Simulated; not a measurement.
# YHg: the cost of one run

Computed with an electronic-structure code (DFT r2SCAN, scalar-relativistic, plane waves, PAW, unless a step's input says otherwise).

1 further run of the same task is left out (set aside as unsound or not needed). Runs told in other sessions of the task aren't counted.

### 1 The structure to begin with

Symmetry: Pm-3m, No. 221, cubic system. Conventional cell: a = 3.585 Å, b = 3.585 Å, c = 3.585 Å, α = 90.00°, β = 90.00°, γ = 90.00°. Y (site symmetry m-3m) has 8 Au at 3.10 Å in its first shell of neighbours. Au (site symmetry m-3m) has 8 Y at 3.10 Å in its first shell of neighbours.

As a file:

```
CELL_PARAMETERS angstrom
3.58495 0.00000 0.00000
0.00000 3.58495 0.00000
0.00000 0.00000 3.58495
ATOMIC_POSITIONS crystal
Y 0.50000 0.50000 0.50000
Au 0.00000 0.00000 0.00000
```

This cell was relaxed beforehand with the same method: volume 23.04 Å³/atom, gap on the mesh none (metal).

### 2 Au → Hg: the starting cell

The start of YHg: fractional positions of relaxed YAu, cell scaled by 0.991, a guess from tabulated radii.

### 3 Quick check of gap, pressure and forces (YHg)

File input.yaml:

```yaml
crystal:
  lattice:
    - [3.5544117398, 0.0, 0.0]
    - [0.0, 3.5544117398, 0.0]
    - [0.0, 0.0, 3.5544117398]
  atoms:
    - { symbol: "Y", position: [0.5, 0.5, 0.5] }
    - { symbol: Hg, position: [0.0, 0.0, 0.0] }
basis:
  ecutwfc: 500
kpoints:
  mp_grid: { grid: [6, 6, 6] }
hamiltonian:
  xc: r2scan
scf:
  occupations: { method: gaussian, width: 0.1 }
output:
  forces: true
  stress: true
  eigenvalues: true
```

On the command line:

```
> dft run input.yaml --threads 1 --pin off --max-ram 2560MiB --backend cpu --events-out ev --progress --plain --runs-dir out
```

**Question.** How long does this run take on 1 thread of Arm Neoverse V1, shared host, and how much memory does it need?

About 3.3 s, with a peak of 0.37 GiB.
